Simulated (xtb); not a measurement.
# CH9As2Si+ (SMILES C[AsH2+][SiH2][AsH2]) at GFN2-xTB

Wanted: energy and forces of CH9As2Si+. 

Program for the calculation: xtb 6.7.1.

1 further run of the same task is left out (set aside as unsound or not needed).

### 1 The structure to begin with

CH9As2Si+: 13 atoms, total charge +1, spin state singlet. As SMILES, `C[AsH2+][SiH2][AsH2]`. The As4–H13 distance was set to 1.959 Å, away from the relaxed value.

Bond lengths: C1–As2 1.949 Å, As2–Si3 2.481 Å, Si3–As4 2.349 Å, C1–H5 1.093 Å, C1–H6 1.092 Å, C1–H7 1.092 Å, As2–H8 1.480 Å, As2–H9 1.477 Å, Si3–H10 1.477 Å, Si3–H11 1.472 Å, As4–H12 1.493 Å. Some angles: C1–As2–Si3 117.0°, As2–Si3–As4 106.1°, C1–As2–H8 102.3°, C1–As2–H9 102.2°, Si3–As2–H8 119.6°, Si3–As2–H9 115.8°, As2–C1–H5 109.9°, As2–C1–H6 110.6°, As2–C1–H7 109.7°, As2–Si3–H10 95.6°.

### 2 Energy and forces at GFN2-xTB

File mol.xyz:

```xyz
13

C     -1.57237    -0.37084     0.75896
As    -0.03809    -1.43948     0.20945
Si     1.94971    -0.21024    -0.62153
As     1.25633     0.90752    -2.56731
H     -1.98173     0.16375    -0.10180
H     -2.35056    -1.00726     1.18542
H     -1.26163     0.36104     1.50779
H     -0.66481    -2.47547    -0.64180
H      0.18478    -2.29792     1.39004
H      2.24874     0.46370     0.65845
H      2.85501    -1.36089    -0.77347
H      2.38927     1.87475    -2.46057
H      0.12324     2.09708    -1.49983
```

Started as:

```console
$ xtb mol.xyz -c 1 -u 0 --grad --json > run.log 2> xtb.err
```

What it wrote:

```text
* xtb version 6.7.1
[...]
          :  # basis functions                  43          :
[...]
          :  # electrons                        26          :
[...]
          :  Hamiltonian                  GFN2-xTB          :
[...]
          :  net charge                          1          :
          :  unpaired electrons                  0          :
[...]
   *** convergence criteria satisfied after 15 iterations ***
[...]
         ::                     SUMMARY                     ::
         :::::::::::::::::::::::::::::::::::::::::::::::::::::
         :: total energy             -12.743499181974 Eh    ::
         :: gradient norm              0.053613714493 Eh/a0 ::
         :: HOMO-LUMO gap              3.840402175449 eV    ::
         ::.................................................::
         :: SCC energy               -12.841263232875 Eh    ::
         :: -> isotropic ES            0.090499920819 Eh    ::
         :: -> anisotropic ES         -0.007286397696 Eh    ::
         :: -> anisotropic XC          0.000925994381 Eh    ::
         :: -> dispersion             -0.008356839832 Eh    ::
         :: repulsion energy           0.097764050901 Eh    ::
         :: add. restraining           0.000000000000 Eh    ::
         :: total charge               1.000000000000 e     ::
         :::::::::::::::::::::::::::::::::::::::::::::::::::::
[...]
        13        2.0000           -0.5556954             -15.1212 (HOMO)
        14                         -0.4145632             -11.2808 (LUMO)
[...]
     #   Z          covCN         q      C6AA      α(0)
     1   6          3.693    -0.136    23.308     6.907
     2  33          3.761     0.050   212.740    26.728
     3  14          3.641     0.474    98.236    19.008
     4  33          2.388     0.159   220.059    27.575
     5   1          0.925     0.104     1.753     2.070
     6   1          0.925     0.120     1.617     1.989
     7   1          0.925     0.104     1.752     2.070
     8   1          0.973     0.057     2.224     2.330
     9   1          0.974     0.061     2.187     2.311
    10   1          0.914     0.001     3.046     2.730
    11   1          0.916    -0.006     3.163     2.782
    12   1          0.972     0.042     2.416     2.429
    13   1          0.491    -0.029     5.672     4.088
[...]
molecular dipole:
                 x           y           z       tot (Debye)
 q only:        1.463      -0.562      -0.974
   full:        1.415      -1.091      -0.763       4.939
molecular quadrupole (traceless):
[...]
          | TOTAL ENERGY              -12.743499181974 Eh   |
          | GRADIENT NORM               0.053613714493 Eh/α |
          | HOMO-LUMO GAP               3.840402175449 eV   |
           -------------------------------------------------
[...]
```

Standard error:

```text
normal termination of xtb
```

Run time: 0.038 s. Hardware: 1 thread of Arm Neoverse N1, shared host.

### 3 Summary of results

At GFN2-xTB:

| quantity | value |
| --- | --- |
| total energy | -12.74350 Eh |
| HOMO energy | -15.12 eV |
| LUMO energy | -11.28 eV |
| HOMO–LUMO gap | 3.84 eV |
| dispersion energy | -21.94 kJ/mol |
| largest force on an atom | 2.008 eV/Å |
| mean polarisability (D4 model) | 103.0 bohr³ |
